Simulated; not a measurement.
# BAs (wurtzite type): Wannier functions and tight-binding models

Where do the localised orbitals of BAs (wurtzite type) sit, how far are they spread, and how do the settings change that? The runs, in order: PBE, anion s p, 6×6×4; PBE, anion s p, 6×6×2; PBE, anion s p, 12×12×4; PBE, anion p, 6×6×4; PBE, all s p, disentangled, 6×6×4; r2SCAN, anion s p, 6×6×4; r2SCAN, anion p, 6×6×4; HSE06, anion s p, 6×6×4; HSE06, anion p, 6×6×4 (level, trial orbitals, Wannier mesh).

Program: an electronic-structure code. Level of theory: plane waves, PAW. These are calculated values, not measurements.

3 further runs of the same task are left out: 3 that didn't finish.

## 1. The structure to begin with

Symmetry: P6_3mc, No. 186, hexagonal system. Conventional cell: a = 3.365 Å, b = 3.365 Å, c = 5.575 Å, α = 90.00°, β = 90.00°, γ = 120.00°. B (site symmetry 3m) has 4 As at 2.07 to 2.09 Å as nearest neighbours. As (site symmetry 3m) is surrounded by 4 B at 2.07 to 2.09 Å.

Coordinates:

```xyz
4
Lattice="3.3655 0.0000 0.0000 -1.6827 2.9146 0.0000 0.0000 0.0000 5.5752" Properties=species:S:1:pos:R:3 pbc="T T T"
B     0.0000    1.9430    0.0024
B     1.6827    0.9715    2.7900
As    0.0000    1.9430    2.0883
As    1.6827    0.9715    4.8759
```

The cell was relaxed beforehand with r2SCAN; those runs aren't shown.

## 2. PBE, anion s p, 6×6×4

Input file input.yaml:

```yaml
crystal:
  lattice:
    - [3.3654545712, 0.0, 0.0]
    - [-1.6827272856, 2.9145691539, 0.0]
    - [0.0, 0.0, 5.5751811445]
  atoms:
    - { symbol: B, position: [0.3333333333, 0.6666666667, 0.0004326171] }
    - { symbol: B, position: [0.6666666667, 0.3333333333, 0.5004326171] }
    - { symbol: As, position: [0.3333333333, 0.6666666667, 0.3745673829] }
    - { symbol: As, position: [0.6666666667, 0.3333333333, 0.8745673829] }
kpoints:
  mp_grid: { grid: [9, 9, 4] }
  band_path:
    path:
      - [[0.0, 0.0, 0.0], [0.5, 9.261700516448e-17, -1.067127876996e-34], [0.3333333333333, 0.3333333333333, -1.573995568461e-34], [0.0, 0.0, 0.0], [-5.574185979755e-52, -1.504217240026e-51, 0.5], [0.5, 9.261700516448e-17, 0.5], [0.3333333333333, 0.3333333333333, 0.5], [-5.574185979755e-52, -1.504217240026e-51, 0.5]]
      - [[0.5, 9.261700516448e-17, 0.5], [0.5, 9.261700516448e-17, -1.067127876996e-34]]
      - [[0.3333333333333, 0.3333333333333, 0.5], [0.3333333333333, 0.3333333333333, -1.573995568461e-34]]
    npoints: 10
hamiltonian:
  xc: pbe
scf:
  occupations: { method: fixed }
  n_extra_bands: 6
output:
  forces: false
  stress: false
  eigenvalues: true
  wannier:
    kmesh: [6, 6, 4]
    projections: [{ species: As, l: s, shell: 4 }, { species: As, l: p, shell: 4 }]
    minimise: true
    write_hr: true
    conv_tol: 1.0e-08
    max_iter: 3000
```

Command:

```
$ dft run input.yaml --threads 4 --pin off --max-ram 3686MiB --backend cpu --events-out ev --progress --plain --runs-dir out
```

What it wrote:

```text
Warning: RAYON_NUM_THREADS=4 ignored (pool sized by the plan → 4); use --threads N
scf.n_extra_bands = 6 over 18 filled bands (N_el = 36.0): the run solves 24 bands
Engine: dft, aarch64-unknown-linux-gnu
Pseudopotentials: kind: paw
Pseudopotential: B, paw, valence charge 3, recommended cutoff 420 eV (normal), B.paw
Pseudopotential: As, paw, valence charge 15, recommended cutoff 420 eV (normal), As.paw
Functional definition: PBE
  parameter kappa = 0.804
  parameter beta = 0.06672455060314922
  exchange = pbe_x(kappa = kappa, mu = beta*pi^2/3)
  correlation = pbe_c(beta = beta)
Crystal: 4 atoms, lattice volume = 54.686 Å³
Basis set: ecut = 420 eV, 1099 PW (Γ)
Bands: 24, of which v1, the nominal top of the filled ones, is band 18 counted from 1 (17 counted from 0)
Symmetry: 12 space group operations
Space group: P63mc (ITA 186), of the structure as read, at distance tolerance 3.8e-5 Å
k-points: 36 of 324 (time reversal used)
Non-local potential: B, projectors of the file, l = 0: 2, l = 1: 2, l = 2: 1
Non-local potential: As, projectors of the file, l = 0: 2, l = 1: 2, l = 2: 3, l = 3: 1
PAW form: soft (Blöchl's): semilocal exchange-correlation on the pseudo side does not see the compensation charge
PAW one-centre angular grid: B, 110 points (default); XC on 64 Gauss nodes
PAW one-centre angular grid: As, 590 points (default); XC on 64 Gauss nodes
Initial density: superposition of atomic densities (neutral atoms: chi_scale 0, normalization atom), corrected by the library's trained network
Initial wavefunctions: pseudopotential atomic-orbital guess
Functional: x = pbe(κ = 0.804, μ = 0.2195149727645171), c = pbe(β = 0.06672455060314922)
SCF iter   1: F=—  HF=-10024.166888 eV  |F-HF|=—  |Δ(HF+E_count)|=         —  Δρ=1.44e-3  dr2=6.93e-4  ethr=1.77e-3  ⟨swp⟩=4.3  Hψ=3321  notcnv=0  defer=119
preconditioner: auto → Resta (q_TF=auto, 2.545 Å⁻¹)  ε∞=4.1  [insulator: Δε(μ)=1.179 eV  Ē_g=11.417 eV  n_scr=22 (ndim 8)  ℏωp=20.1 eV  f_vac=0.006  ε∞_Penn≈4.1]
SCF iter   2: F=—  HF=-10024.166858 eV  |F-HF|=—  |Δ(HF+E_count)|=   3.00e-5  Δρ=8.43e-4  dr2=2.51e-4  ethr=1.93e-6  ⟨swp⟩=2.0  Hψ=1228  notcnv=0  defer=139
SCF iter   3: F=—  HF=-10024.167051 eV  |F-HF|=—  |Δ(HF+E_count)|=   1.93e-4  Δρ=1.46e-4  dr2=1.40e-5  ethr=6.97e-7  ⟨swp⟩=2.0  Hψ=1378  notcnv=0  defer=140
SCF iter   4: F=—  HF=-10024.167034 eV  |F-HF|=—  |Δ(HF+E_count)|=   1.69e-5  Δρ=7.77e-5  dr2=3.30e-6  ethr=3.89e-8  ⟨swp⟩=2.0  Hψ=1453  notcnv=0  defer=60
SCF iter   5: F=—  HF=-10024.167037 eV  |F-HF|=—  |Δ(HF+E_count)|=   3.21e-6  Δρ=2.45e-5  dr2=3.75e-7  ethr=9.16e-9  ⟨swp⟩=2.0  Hψ=1453  notcnv=0  defer=60
SCF iter   6: F=-10024.167038 eV  HF=-10024.167038 eV  |F-HF|=2.89e-8  |Δ(HF+E_count)|=   1.65e-7  Δρ=6.68e-6  dr2=2.47e-8  ethr=2.78e-10  ⟨swp⟩=8.6  Hψ=3690  notcnv=0
SCF 1 converged in 6 iterations: F = -10024.167038 eV  dr2 = 2.47e-8
NSCF: frozen V_eff on 93 k-points
NSCF: frozen V_eff on 24 k-points
the Wannier pass solved 24 of the 144 points of its mesh, and has the states at the others by symmetry: states obtained by the crystal's operations at points that were solved too leave a residual of 3.17e-13 eV (read by the count's bands and the next), within 6.67e-6 eV
NSCF: frozen V_eff on 24 k-points
the Wannier pass solved 24 of the 144 points of its mesh, and has the states at the others by symmetry: states obtained by the crystal's operations at points that were solved too leave a residual of 1.99e-13 eV (read by the count's bands and the next), within 6.67e-6 eV
SCF converged after 6 iterations
Free energy (F): -10024.167038 eV
Harris-Foulkes:  -10024.167038 eV  (|F-HF|=2.89e-8)
Internal energy: -10024.167038 eV  (E = F + TS)
E sigma→0 (E₀):  -10024.167038 eV
Fermi energy:    11.304553 eV
--- Per-component energies (eV) ---
  E_band       = -422.309596
  E_kinetic    = 303.886697
  E_local      = -3397.585014  (includes V_loc(G=0)·N_el)
  E_nonlocal   = -1315.627580
  E_hartree    = 1884.179153
  E_xc         = -222.735003
  E_vxc        = -235.165087  (∫ρ·V_xc dr)
  E_paw        = -3830.620347  (= ΣΔE_a)
  E_vpaw       = 453.826696  (= ΣTr[D̂ρ^β])
  E_aug_tail   = 0.000013  (compensation charges beyond the density's cutoff)
  E_ewald      = -3445.664957
  E_smearing   = -0.000000  (= −TS)
  E_closure    = 0.000000  (closes the sum)
  Σ components = -10024.167038   (vs F -10024.167038, Δ=0.00e0)
--- Band table (eV; the first three rows and the last of 36) ---
  k-point 0: bands = ["-24.7425", "-24.7393", "-24.7379", "-24.7379", "-24.7345", "-24.7345", "-24.7207", "-24.7207", "-24.7156", "-24.7156", "-4.3140", "-1.5301", "2.3111", "9.2293", "9.2293", "10.9280", "11.3046", "11.3046", "13.4654", "14.0487", "14.0487", "14.3715", "16.2779", "17.0195"]
  k-point 1: bands = ["-24.7421", "-24.7398", "-24.7375", "-24.7375", "-24.7351", "-24.7351", "-24.7199", "-24.7199", "-24.7162", "-24.7162", "-4.0635", "-2.2596", "3.5410", "8.9947", "9.4440", "9.4440", "10.8418", "10.8418", "13.6486", "14.5196", "14.5196", "14.7344", "16.4999", "16.4999"]
  k-point 2: bands = ["-24.7409", "-24.7409", "-24.7364", "-24.7364", "-24.7364", "-24.7364", "-24.7179", "-24.7179", "-24.7179", "-24.7179", "-3.3349", "-3.3349", "6.0718", "6.0718", "10.0426", "10.0426", "10.0426", "10.0426", "14.1618", "14.1618", "15.4773", "15.4773", "15.4773", "15.4773"]
  k-point 35: bands = ["-24.7385", "-24.7385", "-24.7319", "-24.7319", "-24.7296", "-24.7296", "-24.7171", "-24.7171", "-24.7170", "-24.7170", "-0.3751", "-0.3751", "2.7703", "2.7703", "5.2266", "5.2266", "8.4867", "8.4867", "14.0243", "14.0243", "16.2196", "16.2196", "18.6033", "18.6033"]
Wannier search: line search 1 of at most 3000: gauge-dependent spread (as the search counts it) 5.7176991 Å², largest recent change 2.0e0 Å² and fall left 6.5e-2 Å² against conv_tol 1.0e-8 Å², 0 stops escaped
WARN: <dir> a band of the set crosses the run's gap, since the projections lie in filled bands at some points and in empty ones at others. For the bands on one side, type output.wannier.disentanglement.window
```

Wall time 4.1 s (4 threads of Arm Neoverse V1, shared host); peak memory 0.36 GiB.

wannier.win names the bands that the functions span: 11-12, combinations of 13-21 (counted from 1; 18 are filled). Combinations are drawn from entangled bands, so such a model needn't follow any one band.

The head of wannier.spreads.toml:

```toml
omega_i_ang2 = 11.945481004041739
omega_d_ang2 = 0.028468578949293843
omega_od_ang2 = 1.250495799928878
omega_total_ang2 = 13.22444538291991
least_projectability = 0.5379730511539419
b_vectors_match_mmn = true
n_iter = 29
converged = true
rejected_fitted_steps = 0
```

The functions (centres in Å, on-site energies from the top of the filled bands):

```
n       x      y      z  spread (Å²)  on-site (eV)  nearest atoms  distance (Å)
1  -0.744  1.513  2.392        1.639        -6.755            As3          0.91
2   2.427  1.401  5.179        1.639        -6.755            As4          0.91
3   0.000  1.943  1.168        1.694        -6.731            As3          0.92
4   0.744  1.513  2.392        1.639        -6.755            As3          0.91
5   0.000  2.802  2.392        1.639        -6.755            As3          0.91
6   1.683  0.972  3.955        1.694        -6.731            As4          0.92
7   0.939  1.401  5.179        1.639        -6.755            As4          0.91
8   1.683  0.112  5.179        1.639        -6.755            As4          0.91
```

The largest hoppings ⟨m, 0|H|n, R⟩, one of each Hermitian pair (signs follow the phases of the functions):

| m | n | R | distance (Å) | t (eV) |
| --- | --- | --- | --- | --- |
| 1 | 5 | 0 0 0 | 1.49 | -1.904 |
| 7 | 8 | 0 0 0 | 1.49 | -1.904 |
| 1 | 4 | 0 0 0 | 1.49 | -1.904 |
| 2 | 8 | 0 0 0 | 1.49 | 1.904 |
| 2 | 7 | 0 0 0 | 1.49 | 1.904 |
| 4 | 5 | 0 0 0 | 1.49 | -1.904 |
| 6 | 8 | 0 0 0 | 1.50 | -1.877 |
| 1 | 3 | 0 0 0 | 1.50 | 1.877 |

Interpolated bands at the corners of the path, eV from the top of the filled bands:

| point | e1 | e2 | e3 | e4 | e5 | e6 | e7 | e8 |
| --- | --- | --- | --- | --- | --- | --- | --- | --- |
| Γ | -15.62 | -12.83 | -8.99 | -2.08 | -2.08 | -0.38 | 1.37 | 1.37 |
| M | -12.88 | -11.56 | -8.58 | -7.26 | -6.16 | -4.23 | -3.97 | -2.05 |
| K | -11.86 | -11.86 | -7.51 | -7.51 | -7.04 | -4.79 | -4.79 | -4.52 |
| Γ | -15.62 | -12.83 | -8.99 | -2.08 | -2.08 | -0.38 | 1.37 | 1.37 |
| A | -14.64 | -14.64 | -5.18 | -5.18 | -1.26 | -1.26 | -1.26 | -1.26 |
| L | -12.18 | -12.18 | -8.78 | -8.78 | -3.35 | -3.35 | -3.32 | -3.32 |
| H | -11.68 | -11.68 | -8.53 | -8.53 | -6.08 | -6.08 | -2.82 | -2.82 |
| A | -14.64 | -14.64 | -5.18 | -5.18 | -1.26 | -1.26 | -1.26 | -1.26 |
| L | -12.18 | -12.18 | -8.78 | -8.78 | -3.35 | -3.35 | -3.32 | -3.32 |
| M | -12.88 | -11.56 | -8.58 | -7.26 | -6.16 | -4.23 | -3.97 | -2.05 |
| H | -11.68 | -11.68 | -8.53 | -8.53 | -6.08 | -6.08 | -2.82 | -2.82 |
| K | -11.86 | -11.86 | -7.51 | -7.51 | -7.04 | -4.79 | -4.79 | -4.52 |

Along the path each interpolated band stays within 0.01, 0.01, 0.08, 0.09, 0.15, 0.30, 1.25, 1.29 eV of the nearest computed level, from the lowest band up.

Misses of an eV or more mean that the model does not follow those bands.

## 3. PBE, anion s p, 6×6×2

input.yaml: that of step 2 with these lines changed.

```diff
@@ -28,3 +28,3 @@
   wannier:
-    kmesh: [6, 6, 4]
+    kmesh: [6, 6, 2]
     projections: [{ species: As, l: s, shell: 4 }, { species: As, l: p, shell: 4 }]
```

Command:

```
$ dft run input.yaml --threads 4 --pin off --max-ram 3686MiB --backend cpu --events-out ev --progress --plain --runs-dir out
```

What it wrote:

```text
Warning: RAYON_NUM_THREADS=4 ignored (pool sized by the plan → 4); use --threads N
scf.n_extra_bands = 6 over 18 filled bands (N_el = 36.0): the run solves 24 bands
[... 9 set-up lines as earlier in the session ...]
Crystal: 4 atoms, lattice volume = 54.686 Å³
Basis set: ecut = 420 eV, 1099 PW (Γ)
Bands: 24, of which v1, the nominal top of the filled ones, is band 18 counted from 1 (17 counted from 0)
[... 2 set-up lines as earlier in the session ...]
k-points: 36 of 324 (time reversal used)
[... 8 set-up lines as earlier in the session ...]
SCF iter   1: F=—  HF=-10024.166888 eV  |F-HF|=—  |Δ(HF+E_count)|=         —  Δρ=1.44e-3  dr2=6.93e-4  ethr=1.77e-3  ⟨swp⟩=4.3  Hψ=3321  notcnv=0  defer=119
preconditioner: auto → Resta (q_TF=auto, 2.545 Å⁻¹)  ε∞=4.1  [insulator: Δε(μ)=1.179 eV  Ē_g=11.417 eV  n_scr=22 (ndim 8)  ℏωp=20.1 eV  f_vac=0.006  ε∞_Penn≈4.1]
SCF iter   2: F=—  HF=-10024.166858 eV  |F-HF|=—  |Δ(HF+E_count)|=   3.00e-5  Δρ=8.43e-4  dr2=2.51e-4  ethr=1.93e-6  ⟨swp⟩=2.0  Hψ=1228  notcnv=0  defer=139
SCF iter   3: F=—  HF=-10024.167051 eV  |F-HF|=—  |Δ(HF+E_count)|=   1.93e-4  Δρ=1.46e-4  dr2=1.40e-5  ethr=6.97e-7  ⟨swp⟩=2.0  Hψ=1378  notcnv=0  defer=140
SCF iter   4: F=—  HF=-10024.167034 eV  |F-HF|=—  |Δ(HF+E_count)|=   1.69e-5  Δρ=7.77e-5  dr2=3.30e-6  ethr=3.89e-8  ⟨swp⟩=2.0  Hψ=1453  notcnv=0  defer=60
SCF iter   5: F=—  HF=-10024.167037 eV  |F-HF|=—  |Δ(HF+E_count)|=   3.21e-6  Δρ=2.45e-5  dr2=3.75e-7  ethr=9.16e-9  ⟨swp⟩=2.0  Hψ=1453  notcnv=0  defer=60
SCF iter   6: F=-10024.167038 eV  HF=-10024.167038 eV  |F-HF|=2.89e-8  |Δ(HF+E_count)|=   1.65e-7  Δρ=6.68e-6  dr2=2.47e-8  ethr=2.78e-10  ⟨swp⟩=8.6  Hψ=3690  notcnv=0
SCF 1 converged in 6 iterations: F = -10024.167038 eV  dr2 = 2.47e-8
NSCF: frozen V_eff on 93 k-points
NSCF: frozen V_eff on 17 k-points
the Wannier pass solved 17 of the 72 points of its mesh, and has the states at the others by symmetry: states obtained by the crystal's operations at points that were solved too leave a residual of 3.39e-13 eV (read by the count's bands and the next), within 6.67e-6 eV
NSCF: frozen V_eff on 17 k-points
the Wannier pass solved 17 of the 72 points of its mesh, and has the states at the others by symmetry: states obtained by the crystal's operations at points that were solved too leave a residual of 3.38e-13 eV (read by the count's bands and the next), within 6.67e-6 eV
SCF converged after 6 iterations
Free energy (F): -10024.167038 eV
Harris-Foulkes:  -10024.167038 eV  (|F-HF|=2.89e-8)
Internal energy: -10024.167038 eV  (E = F + TS)
E sigma→0 (E₀):  -10024.167038 eV
Fermi energy:    11.304553 eV
--- Per-component energies (eV) ---
  E_band       = -422.309596
  E_kinetic    = 303.886697
  E_local      = -3397.585014  (includes V_loc(G=0)·N_el)
  E_nonlocal   = -1315.627580
  E_hartree    = 1884.179153
  E_xc         = -222.735003
  E_vxc        = -235.165087  (∫ρ·V_xc dr)
  E_paw        = -3830.620347  (= ΣΔE_a)
  E_vpaw       = 453.826696  (= ΣTr[D̂ρ^β])
  E_aug_tail   = 0.000013  (compensation charges beyond the density's cutoff)
  E_ewald      = -3445.664957
  E_smearing   = -0.000000  (= −TS)
  E_closure    = 0.000000  (closes the sum)
  Σ components = -10024.167038   (vs F -10024.167038, Δ=0.00e0)
--- Band table (eV; the first three rows and the last of 36) ---
  k-point 0: bands = ["-24.7425", "-24.7393", "-24.7379", "-24.7379", "-24.7345", "-24.7345", "-24.7207", "-24.7207", "-24.7156", "-24.7156", "-4.3140", "-1.5301", "2.3111", "9.2293", "9.2293", "10.9280", "11.3046", "11.3046", "13.4654", "14.0487", "14.0487", "14.3715", "16.2779", "17.0195"]
  k-point 1: bands = ["-24.7421", "-24.7398", "-24.7375", "-24.7375", "-24.7351", "-24.7351", "-24.7199", "-24.7199", "-24.7162", "-24.7162", "-4.0635", "-2.2596", "3.5410", "8.9947", "9.4440", "9.4440", "10.8418", "10.8418", "13.6486", "14.5196", "14.5196", "14.7344", "16.4999", "16.4999"]
  k-point 2: bands = ["-24.7409", "-24.7409", "-24.7364", "-24.7364", "-24.7364", "-24.7364", "-24.7179", "-24.7179", "-24.7179", "-24.7179", "-3.3349", "-3.3349", "6.0718", "6.0718", "10.0426", "10.0426", "10.0426", "10.0426", "14.1618", "14.1618", "15.4773", "15.4773", "15.4773", "15.4773"]
  k-point 35: bands = ["-24.7385", "-24.7385", "-24.7319", "-24.7319", "-24.7296", "-24.7296", "-24.7171", "-24.7171", "-24.7170", "-24.7170", "-0.3751", "-0.3751", "2.7703", "2.7703", "5.2266", "5.2266", "8.4867", "8.4867", "14.0243", "14.0243", "16.2196", "16.2196", "18.6033", "18.6033"]
Wannier search: line search 1 of at most 3000: gauge-dependent spread (as the search counts it) 5.7235336 Å², largest recent change 1.8e0 Å² and fall left 8.3e-2 Å² against conv_tol 1.0e-8 Å², 0 stops escaped
WARN: <dir> a band of the set crosses the run's gap, since the projections lie in filled bands at some points and in empty ones at others. For the bands on one side, type output.wannier.disentanglement.window
```

Wall time 3.5 s (4 threads of Arm Neoverse V1, shared host); peak memory 0.37 GiB.

wannier.win names the bands that the functions span: 11-12, combinations of 13-21 (counted from 1; 18 are filled). Combinations are drawn from entangled bands, so such a model needn't follow any one band.

The head of wannier.spreads.toml:

```toml
omega_i_ang2 = 11.106708362159281
omega_d_ang2 = 0.03182668813063867
omega_od_ang2 = 1.3857061802280466
omega_total_ang2 = 12.524241230517967
least_projectability = 0.5379730511539419
b_vectors_match_mmn = true
n_iter = 23
converged = true
rejected_fitted_steps = 0
```

The functions (centres in Å, on-site energies from the top of the filled bands):

```
n       x      y      z  spread (Å²)  on-site (eV)  nearest atoms  distance (Å)
1   0.753  1.509  2.396        1.564        -6.798            As3          0.92
2   0.930  1.406  5.184        1.564        -6.798            As4          0.92
3   0.000  1.943  1.152        1.571        -6.615            As3          0.94
4  -0.753  1.509  2.396        1.564        -6.798            As3          0.92
5   0.000  2.812  2.396        1.564        -6.798            As3          0.92
6   1.683  0.972  3.940        1.571        -6.615            As4          0.94
7   2.435  1.406  5.184        1.564        -6.798            As4          0.92
8   1.683  0.103  5.184        1.564        -6.798            As4          0.92
```

Along the path each interpolated band stays within 0.03, 0.06, 0.17, 0.39, 0.28, 0.36, 1.18, 1.29 eV of the nearest computed level, from the lowest band up.

Misses of an eV or more mean that the model does not follow those bands.

## 4. PBE, anion s p, 12×12×4

input.yaml: that of step 3 with these lines changed.

```diff
@@ -28,3 +28,3 @@
   wannier:
-    kmesh: [6, 6, 2]
+    kmesh: [12, 12, 4]
     projections: [{ species: As, l: s, shell: 4 }, { species: As, l: p, shell: 4 }]
```

Command:

```
$ dft run input.yaml --threads 4 --pin off --max-ram 3686MiB --backend cpu --events-out ev --progress --plain --runs-dir out
```

What it wrote, shortened:

```text
Warning: RAYON_NUM_THREADS=4 ignored (pool sized by the plan → 4); use --threads N
scf.n_extra_bands = 6 over 18 filled bands (N_el = 36.0): the run solves 24 bands
[...]
[... 4 set-up lines as earlier in the session ...]
[...]
Crystal: 4 atoms, lattice volume = 54.686 Å³
Basis set: ecut = 420 eV, 1099 PW (Γ)
[...]
SCF converged after 6 iterations
Free energy (F): -10024.167038 eV
[...]
E sigma→0 (E₀):  -10024.167038 eV
Fermi energy:    11.304553 eV
[...]
--- Band table (eV; the first three rows and the last of 36) ---
[... band rows left out ...]
[...]
Wannier search: line search 1 of at most 3000: gauge-dependent spread (as the search counts it) 5.9200564 Å², largest recent change 2.4e0 Å² and fall left 2.7e-2 Å² against conv_tol 1.0e-8 Å², 0 stops escaped
WARN: <dir> a band of the set crosses the run's gap, since the projections lie in filled bands at some points and in empty ones at others. For the bands on one side, type output.wannier.disentanglement.window
```

Wall time 7.3 s (4 threads of Arm Neoverse V1, shared host); peak memory 0.6 GiB.

wannier.win names the bands that the functions span: 11-12, combinations of 13-21 (counted from 1; 18 are filled). Combinations are drawn from entangled bands, so such a model needn't follow any one band.

The head of wannier.spreads.toml:

```toml
omega_i_ang2 = 13.540163757425603
omega_d_ang2 = 0.027649221365114312
omega_od_ang2 = 1.1691543671782292
omega_total_ang2 = 14.736967345968946
least_projectability = 0.5379730511539419
b_vectors_match_mmn = true
n_iter = 25
converged = true
rejected_fitted_steps = 1
```

The functions (centres in Å, on-site energies from the top of the filled bands):

| n | x | y | z | spread (Å²) | on-site (eV) | nearest atoms | distance (Å) |
| --- | --- | --- | --- | --- | --- | --- | --- |
| 1 | -0.744 | 1.514 | 2.395 | 1.850 | -6.779 | As3 | 0.91 |
| 2 | 2.426 | 1.401 | 5.183 | 1.850 | -6.779 | As4 | 0.91 |
| 3 | 0.000 | 1.943 | 1.165 | 1.818 | -6.694 | As3 | 0.92 |
| 4 | 0.744 | 1.514 | 2.395 | 1.850 | -6.779 | As3 | 0.91 |
| 5 | 0.000 | 2.802 | 2.395 | 1.850 | -6.779 | As3 | 0.91 |
| 6 | 1.683 | 0.972 | 3.953 | 1.818 | -6.694 | As4 | 0.92 |
| 7 | 0.939 | 1.401 | 5.183 | 1.850 | -6.779 | As4 | 0.91 |
| 8 | 1.683 | 0.113 | 5.183 | 1.850 | -6.779 | As4 | 0.91 |

Along the path each interpolated band stays within 0.01, 0.01, 0.08, 0.05, 0.13, 0.43, 1.25, 1.25 eV of the nearest computed level, from the lowest band up.

Misses of an eV or more mean that the model does not follow those bands.

[end of part 1 of 4]
